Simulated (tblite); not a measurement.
# SiAsH5 (SMILES [SiH3][AsH2]): GFN2-xTB

What is the vertical singlet–triplet gap of SiAsH5 at GFN2-xTB? Input form: a Python script.

The calculation is run with tblite 0.8.0.

19 further runs of the same task are left out: 2 that didn't finish, 17 set aside as unsound or not needed.

### Step 1. The molecule

SiAsH5 has 7 atoms, charge 0, and is taken as a singlet. As SMILES, `[SiH3][AsH2]`. The shape comes from GFN2-xTB, which is rough for such elements, and wasn't checked as a minimum.

Bond lengths: Si1–As2 2.322 Å, Si1–H3 1.469 Å, Si1–H4 1.469 Å, Si1–H5 1.468 Å, As2–H6 1.501 Å, As2–H7 1.501 Å. Angles: Si1–As2–H6 92.6°, Si1–As2–H7 92.6°, As2–Si1–H3 109.7°, As2–Si1–H4 109.7°, As2–Si1–H5 114.9°, H6–As2–H7 89.4°, H3–Si1–H4 107.7°, H3–Si1–H5 107.3°, H4–Si1–H5 107.3°.

### Step 2. Energy and gradient at GFN2-xTB

The input, script.py:

```python
import json
import numpy as np
from tblite.interface import Calculator

symbols = ["Si", "As", "H", "H", "H", "H", "H"]
numbers = np.array([14, 33, 1, 1, 1, 1, 1])
positions = np.array([  # bohr
    [-1.083040, -0.890855, -0.733025],
    [1.751833, 0.442631, 2.340350],
    [-3.620583, -1.113181, 0.369196],
    [-0.343099, -3.400071, -1.660956],
    [-1.286507, 0.777773, -2.939280],
    [0.836261, 3.124228, 2.205348],
    [3.745116, 1.059475, 0.418366],
])

calc = Calculator("GFN2-xTB", numbers, positions, charge=0, uhf=0)
calc.set("accuracy", 0.1)
calc.add("spin-polarization", 1.0)
sp = calc.singlepoint()

print(f"total energy: {sp.get('energy') * 27.211386:.8f} eV")
eps = np.atleast_2d(sp.get("orbital-energies")) * 27.211386
occ = np.atleast_2d(sp.get("orbital-occupations"))
filled = occ.sum(axis=0) if eps.shape[0] == 1 else occ[0]
homo = np.nonzero(filled > 0.5)[0].max()
print(f"HOMO {eps[0, homo]:.4f} eV")
if homo + 1 < eps.shape[1]:
    print(f"LUMO {eps[0, homo + 1]:.4f} eV, gap {eps[0, homo + 1] - eps[0, homo]:.4f} eV")
mu = sp.get("dipole") * 2.541746
print(f"dipole: {np.linalg.norm(mu):.4f} D, components " + " ".join(f"{c:.4f}" for c in mu))
q = sp.get("charges")
g = sp.get("gradient")
print("atom     charge      dE/dx        dE/dy        dE/dz   (Eh/bohr)")
for i, s in enumerate(symbols):
    print(f"{s:<2}{i + 1:<3} {q[i]:9.4f} {g[i, 0]:12.7f} {g[i, 1]:12.7f} {g[i, 2]:12.7f}")
print(f"gradient norm {np.linalg.norm(g):.6f} Eh/bohr")
out = {k: np.asarray(sp.get(k)).tolist() for k in ("energy", "gradient", "charges", "dipole", "orbital-energies", "orbital-occupations")}
out.update(symbols=symbols, positions=(positions * 0.529177210903).tolist())
json.dump(out, open("results.json", "w"))
```

The run is started by

```console
python script.py
```

The program printed:

```text
------------------------------------------------------------
  cycle        total energy    energy error   density error
------------------------------------------------------------
      1     -6.527490798025  -6.5698582E+00   2.9378188E-01
      2     -6.617457973916  -8.9967176E-02   1.2829634E-01
      3     -6.638852199769  -2.1394226E-02   5.7827894E-02
      4     -6.639550929616  -6.9872985E-04   1.7493228E-02
      5     -6.639281370939   2.6955868E-04   1.2892028E-02
      6     -6.639731009701  -4.4963876E-04   3.8989508E-03
      7     -6.639741446852  -1.0437151E-05   1.0637831E-03
      8     -6.639743443461  -1.9966092E-06   2.7554545E-04
      9     -6.639743511296  -6.7834772E-08   7.5155635E-05
     10     -6.639743510180   1.1156507E-09   2.4326839E-05
     11     -6.639743511717  -1.5366721E-09   2.4123017E-05
     12     -6.639743512241  -5.2471805E-10   4.4747061E-06
     13     -6.639743512300  -5.8236971E-11   1.7247735E-06
------------------------------------------------------------

 total:                                   0.008 sec
total energy: -180.67662365 eV
HOMO -10.1011 eV
LUMO -5.2383 eV, gap 4.8628 eV
dipole: 0.4769 D, components -0.1731 0.1264 -0.4260
atom     charge      dE/dx        dE/dy        dE/dz   (Eh/bohr)
Si1      0.4232   -0.0000200    0.0000136    0.0000516
As2     -0.0048    0.0000007   -0.0000060   -0.0000045
H 3     -0.1115    0.0000315    0.0000094   -0.0000384
H 4     -0.1114    0.0000080    0.0000034   -0.0000098
H 5     -0.0948   -0.0000204   -0.0000101    0.0000136
H 6     -0.0504    0.0000093   -0.0000158   -0.0000265
H 7     -0.0504   -0.0000090    0.0000055    0.0000140
gradient norm 0.000090 Eh/bohr
```

Wall time 0.23 s (1 thread of Intel Xeon at 2.70GHz, shared host).

### Step 3. The triplet, same level

The input, start.xyz:

```xyz
7
start geometry
Si    -0.573120    -0.471420    -0.387900
As     0.927030     0.234230     1.238460
H     -1.915930    -0.589070     0.195370
H     -0.181560    -1.799240    -0.878940
H     -0.680790     0.411580    -1.555400
H      0.442530     1.653270     1.167020
H      1.981830     0.560650     0.221390
```

The input, calc.py:

```python
import json
import numpy as np
from tblite.interface import Calculator
from tblite.interface import symbols_to_numbers

symbols = list(map(str, np.loadtxt("start.xyz", skiprows=2, usecols=0, dtype=str, ndmin=1)))
numbers = np.array(symbols_to_numbers(symbols))
positions = np.loadtxt("start.xyz", skiprows=2, usecols=(1, 2, 3), ndmin=2) / 0.52917721

tb = Calculator("GFN2-xTB", numbers, positions, charge=0, uhf=2)
tb.set("accuracy", 0.1)
tb.add("spin-polarization", 1.0)
result = tb.singlepoint()

print(f"Energy: {result.get('energy') * 2625.4996:.8f} kJ/mol")
eps = np.atleast_2d(result.get("orbital-energies")) * 27.211386
occ = np.atleast_2d(result.get("orbital-occupations"))
filled = occ.sum(axis=0) if eps.shape[0] == 1 else occ[0]
homo = np.nonzero(filled > 0.5)[0].max()
print(f"HOMO {eps[0, homo]:.4f} eV")
if homo + 1 < eps.shape[1]:
    print(f"LUMO {eps[0, homo + 1]:.4f} eV, gap {eps[0, homo + 1] - eps[0, homo]:.4f} eV")
mu = result.get("dipole") * 2.541746
print(f"Dipole moment: {np.linalg.norm(mu):.4f} D, components " + " ".join(f"{c:.4f}" for c in mu))
q = result.get("charges")
g = result.get("gradient")
print("atom     charge      dE/dx        dE/dy        dE/dz   (Eh/bohr)")
for i, s in enumerate(symbols):
    print(f"{s:<2}{i + 1:<3} {q[i]:9.4f} {g[i, 0]:12.7f} {g[i, 1]:12.7f} {g[i, 2]:12.7f}")
print(f"gradient norm {np.linalg.norm(g):.6f} Eh/bohr")
out = {k: np.asarray(result.get(k)).tolist() for k in ("energy", "gradient", "charges", "dipole", "orbital-energies", "orbital-occupations")}
out.update(symbols=symbols, positions=(positions * 0.529177210903).tolist())
json.dump(out, open("results.json", "w"))
```

The run is started by

```console
python calc.py
```

The program printed:

```text
------------------------------------------------------------
  cycle        total energy    energy error   density error
------------------------------------------------------------
      1     -6.305291820682  -6.3476592E+00   3.4330852E-01
      2     -6.208748334951   9.6543486E-02   2.6428607E-01
      3     -6.377901823231  -1.6915349E-01   2.1439849E-01
      4     -6.466117757807  -8.8215935E-02   1.1963620E-01
      5     -6.466122362810  -4.6050026E-06   1.1816251E-01
      6     -6.465336444408   7.8591840E-04   1.1625960E-01
      7     -6.450117402310   1.5219042E-02   2.7126164E-01
      8     -6.465222497635  -1.5105095E-02   7.1707732E-02
      9     -6.467920429461  -2.6979318E-03   3.0340097E-02
     10     -6.462591173184   5.3292563E-03   1.2234478E-01
     11     -6.462442095647   1.4907754E-04   1.2404086E-01
     12     -6.467833267009  -5.3911714E-03   4.2236255E-02
     13     -6.468446154666  -6.1288766E-04   1.7692726E-02
     14     -6.468464994105  -1.8839439E-05   7.3969298E-03
     15     -6.468465877196  -8.8309101E-07   3.0495614E-03
     16     -6.468470067458  -4.1902615E-06   1.8209448E-03
     17     -6.468470096466  -2.9008294E-08   1.9505044E-03
     18     -6.468467764239   2.3322270E-06   3.1563982E-03
     19     -6.468470084725  -2.3204857E-06   1.1124305E-03
     20     -6.468470344654  -2.5992910E-07   3.1784500E-04
     21     -6.468470319925   2.4729121E-08   3.9161905E-04
     22     -6.468470358983  -3.9058623E-08   2.1838203E-04
     23     -6.468470376493  -1.7509642E-08   4.1405319E-05
     24     -6.468470376817  -3.2440184E-10   2.6315645E-05
     25     -6.468470376963  -1.4530155E-10   1.0003328E-05
     26     -6.468470376969  -5.8424376E-12   6.5210142E-06
     27     -6.468470376982  -1.3745449E-11   1.3216358E-06
------------------------------------------------------------

 total:                                   0.014 sec
Energy: -16982.96638738 kJ/mol
HOMO -5.4757 eV
LUMO -5.4217 eV, gap 0.0540 eV
Dipole moment: 0.5263 D, components 0.4620 0.2521 -0.0010
atom     charge      dE/dx        dE/dy        dE/dz   (Eh/bohr)
Si1      0.3614    0.0148384   -0.0015149    0.0084640
As2      0.0155    0.0084924    0.0328423   -0.0177316
H 3     -0.0837    0.0051598    0.0036113   -0.0066934
H 4     -0.0827   -0.0052110    0.0104261    0.0012906
H 5     -0.0733   -0.0029573   -0.0037114    0.0038252
H 6     -0.0695   -0.0036153   -0.0274739    0.0020518
H 7     -0.0678   -0.0167070   -0.0141795    0.0087934
gradient norm 0.057862 Eh/bohr
```

Run time: 0.29 s. Hardware: 1 thread of Intel Xeon at 2.70GHz, shared host.

### Step 4. Summary of results

Level: GFN2-xTB.

| quantity | value |
| --- | --- |
| singlet: total energy | -6.63974 Eh |
| singlet: dipole moment | 0.48 D |
| singlet: HOMO energy | -10.10 eV |
| singlet: LUMO energy | -5.24 eV |
| singlet: HOMO–LUMO gap | 4.86 eV |
| singlet: largest force on an atom | 0.003 eV/Å |
| triplet: total energy | -6.46847 Eh |
| triplet: dipole moment | 0.53 D |
| triplet: HOMO energy (as the program lists it) | -5.48 eV |
| triplet: LUMO energy (as the program lists it) | -5.42 eV |
| triplet: largest force on an atom | 1.968 eV/Å |
| vertical energy of the triplet above the singlet | 4.661 eV |

At this shape the triplet lies 4.66 eV (450 kJ/mol) above the singlet. Mulliken charges (triplet) run from -0.08 on H3 to +0.36 on Si1.
